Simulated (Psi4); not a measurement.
# PBE0/def2-TZVP (core potential) run of IF (SMILES FI)

Aim: the vertical singlet–triplet gap of IF at PBE0/def2-TZVP (core potential), from 2 runs. 

Program for the calculation: Psi4 1.11.

11 further runs of the same task are left out: 11 that didn't finish.

## Step 1: The structure to begin with

The species is IF (2 atoms), meant as a singlet with charge 0. SMILES: `FI`. Geometry: the measured bond length.

Bond lengths: F1–I2 1.910 Å.

## Step 2: A single-point energy at PBE0/def2-TZVP (core potential)

run.py reads:

```python
import psi4

psi4.set_memory('1600 MB')
psi4.set_num_threads(1)
psi4.core.set_output_file('run.log', False)

geom = psi4.geometry("""
F      0.000000     0.000000     0.000000
I      0.000000     0.000000     1.909759
symmetry c1
no_reorient
no_com
""")

psi4.set_options({
    'puream': True,
    'e_convergence': 1e-09,
    'd_convergence': 1e-08,
    'scf_type': 'pk',
    'dft_radial_points': 99,
    'dft_spherical_points': 590,
})

e_tot = psi4.energy("pbe0/def2-TZVP")
print('E =', round(e_tot, 9))
for k, v in sorted(psi4.core.scalar_variables().items()):
    print(f'{k:45s} {v:18.10f}')
```

On the command line:

```sh
python run.py
```

run.log:

```text
[...]
    !!!  WARNING: ECP capability is in beta. Please check occupations closely.  !!!
[...]
  Running in c1 symmetry.
[...]
  Nuclear repulsion =   62.345496159855777
[...]
  Multiplicity = 1
[...]
  Nalpha       = 17
  Nbeta        = 17
[...]
    Number of basis functions: 81
[...]
   @RKS iter   1:  -397.32907116292148   -2.34351e+00   8.19980e-03 ADIIS/DIIS
[...]
   @RKS iter  10:  -397.47437963714293   -4.09273e-12   1.77159e-09 DIIS
[...]
    Orbital Energies [Eh]
    ---------------------
    Doubly Occupied:
       1A    -24.780823     2A     -6.957140     3A     -4.978860
       4A     -4.956754     5A     -4.956754     6A     -2.005336
       7A     -1.997694     8A     -1.997694     9A     -1.978707
      10A     -1.978707    11A     -1.213931    12A     -0.737716
      13A     -0.491210    14A     -0.460256    15A     -0.460256
      16A     -0.297026    17A     -0.297026
[...]
  @RKS Final Energy:  -397.47437963714293
   => Energetics <=
    Nuclear Repulsion Energy =             62.3454961598557773
    One-Electron Energy =                -781.1477589923856613
    Two-Electron Energy =                 346.1223347519392632
    DFT Exchange-Correlation Energy =     -24.7944515565522821
    Empirical Dispersion Energy =           0.0000000000000000
    VV10 Nonlocal Energy =                  0.0000000000000000
    Total Energy =                       -397.4743796371429312
[...]
 Multipole Moments:
 ------------------------------------------------------------------------------------
     Multipole            Electronic (a.u.)      Nuclear  (a.u.)        Total (a.u.)
 ------------------------------------------------------------------------------------
 L = 1.  Multiply by 2.5417464519 to convert [e a0] to [Debye]
 Dipole X            :          0.0000000            0.0000000            0.0000000
 Dipole Y            :          0.0000000            0.0000000            0.0000000
 Dipole Z            :        -89.4609507           90.2230369            0.7620862
 Magnitude           :                                                    0.7620862
[...]
```

Standard output:

```text
E = -397.474379637
CURRENT ENERGY                                   -397.4743796371
CURRENT REFERENCE ENERGY                         -397.4743796371
DD SOLVATION ENERGY                                 0.0000000000
DFT FUNCTIONAL TOTAL ENERGY                      -397.4743796371
DFT TOTAL ENERGY                                 -397.4743796371
DFT VV10 ENERGY                                     0.0000000000
DFT XC ENERGY                                     -24.7944515566
GRID ELECTRONS ALPHA                               17.0000004909
GRID ELECTRONS BETA                                17.0000004909
GRID ELECTRONS TOTAL                               34.0000009819
NUCLEAR REPULSION ENERGY                           62.3454961599
ONE-ELECTRON ENERGY                              -781.1477589924
PCM POLARIZATION ENERGY                             0.0000000000
PE ENERGY                                           0.0000000000
SCF ITERATION ENERGY                             -397.4743796371
SCF ITERATIONS                                     10.0000000000
SCF TOTAL ENERGY                                 -397.4743796371
TWO-ELECTRON ENERGY                               346.1223347519
XC GRID RADIAL POINTS                              99.0000000000
XC GRID SPHERICAL POINTS                          590.0000000000
XC GRID TOTAL POINTS                           109173.0000000000
```

Wall time 8.1 s (1 thread of AMD EPYC 7R43 (Zen 3), shared host); peak memory 0.48 GiB.

## Step 3: The triplet, same level

run_ase.py reads:

```python
import numpy as np
from ase.calculators.psi4 import Psi4
from ase import Atoms

a = Atoms(['F', 'I'], positions=[
    [0.000000, 0.000000, 0.000000],
    [0.000000, 0.000000, 1.909759],
])
calc = Psi4(atoms=a, method='pbe0', basis='def2-TZVP', memory='1600MB', num_threads=1, charge=0, multiplicity=3, label='fi', reference='uks')
calc.psi4.set_options({'puream': True, 'e_convergence': 1e-09, 'd_convergence': 1e-08, 'scf_type': 'pk', 'dft_radial_points': 99, 'dft_spherical_points': 590, 'maxiter': 100})
a.calc = calc

print(f'energy: {a.get_potential_energy():.6f} eV')
```

On the command line:

```sh
python run_ase.py
```

fi.dat:

```text
[...]
    !!!  WARNING: ECP capability is in beta. Please check occupations closely.  !!!
[...]
  Running in c1 symmetry.
[...]
  Nuclear repulsion =   62.345496159855777
[...]
  Multiplicity = 3
[...]
  Nalpha       = 18
  Nbeta        = 16
[...]
    Number of basis functions: 81
[...]
   @UKS iter   1:  -397.25312585495635   -2.26768e+00   8.27352e-03 ADIIS/DIIS
[...]
   @UKS iter  12:  -397.39997635404950   -2.10321e-12   9.27115e-09 DIIS
[...]
   @S^2 Observed:                2.005080836E+00
[...]
    Orbital Energies [Eh]
    ---------------------
    Alpha Occupied:
       1A    -24.749557     2A     -6.970617     3A     -4.985525
       4A     -4.980694     5A     -4.966793     6A     -2.016024
       7A     -2.014469     8A     -2.003131     9A     -1.999162
      10A     -1.996855    11A     -1.205653    12A     -0.770869
      13A     -0.507484    14A     -0.462636    15A     -0.444602
      16A     -0.348028    17A     -0.311193    18A     -0.223959
    Alpha Virtual:
      19A      0.143134    20A      0.158098    21A      0.164380
      22A      0.170640    23A      0.171464    24A      0.198820
      25A      0.220487    26A      0.244986    27A      0.306144
[...]
  @UKS Final Energy:  -397.39997635404950
   => Energetics <=
    Nuclear Repulsion Energy =             62.3454961598557773
    One-Electron Energy =                -781.0689860753441280
    Two-Electron Energy =                 346.1364052943001752
    DFT Exchange-Correlation Energy =     -24.8128917328613099
    Empirical Dispersion Energy =           0.0000000000000000
    VV10 Nonlocal Energy =                  0.0000000000000000
    Total Energy =                       -397.3999763540494996
[...]
 Multipole Moments:
 ------------------------------------------------------------------------------------
     Multipole            Electronic (a.u.)      Nuclear  (a.u.)        Total (a.u.)
 ------------------------------------------------------------------------------------
 L = 1.  Multiply by 2.5417464519 to convert [e a0] to [Debye]
 Dipole X            :          0.0000001            0.0000000            0.0000001
 Dipole Y            :          0.0000000            0.0000000            0.0000000
 Dipole Z            :         17.2561620          -16.5027648            0.7533972
 Magnitude           :                                                    0.7533972
[...]
```

The script printed:

```text
energy: -10813.804163 eV
```

Wall time 12 s (1 thread of AMD EPYC 7R43 (Zen 3), shared host); peak memory 0.5 GiB.

## Step 4: What came out

At PBE0/def2-TZVP (core potential):

| quantity | value |
| --- | --- |
| singlet: total energy | -397.47438 Eh |
| singlet: dipole moment | 1.94 D |
| singlet: HOMO energy | -8.08 eV |
| singlet: LUMO energy | -3.52 eV |
| singlet: HOMO–LUMO gap | 4.56 eV |
| triplet: total energy | -397.39998 Eh |
| triplet: dipole moment | 1.91 D |
| triplet: HOMO energy (highest over α and β) | -6.09 eV |
| triplet: LUMO energy (lowest over α and β) | -5.54 eV |
| triplet: ⟨S²⟩ | 2.005 |
| vertical energy of the triplet above the singlet | 2.025 eV |

In words: At this shape the triplet lies 2.02 eV (47 kcal/mol) above the singlet.
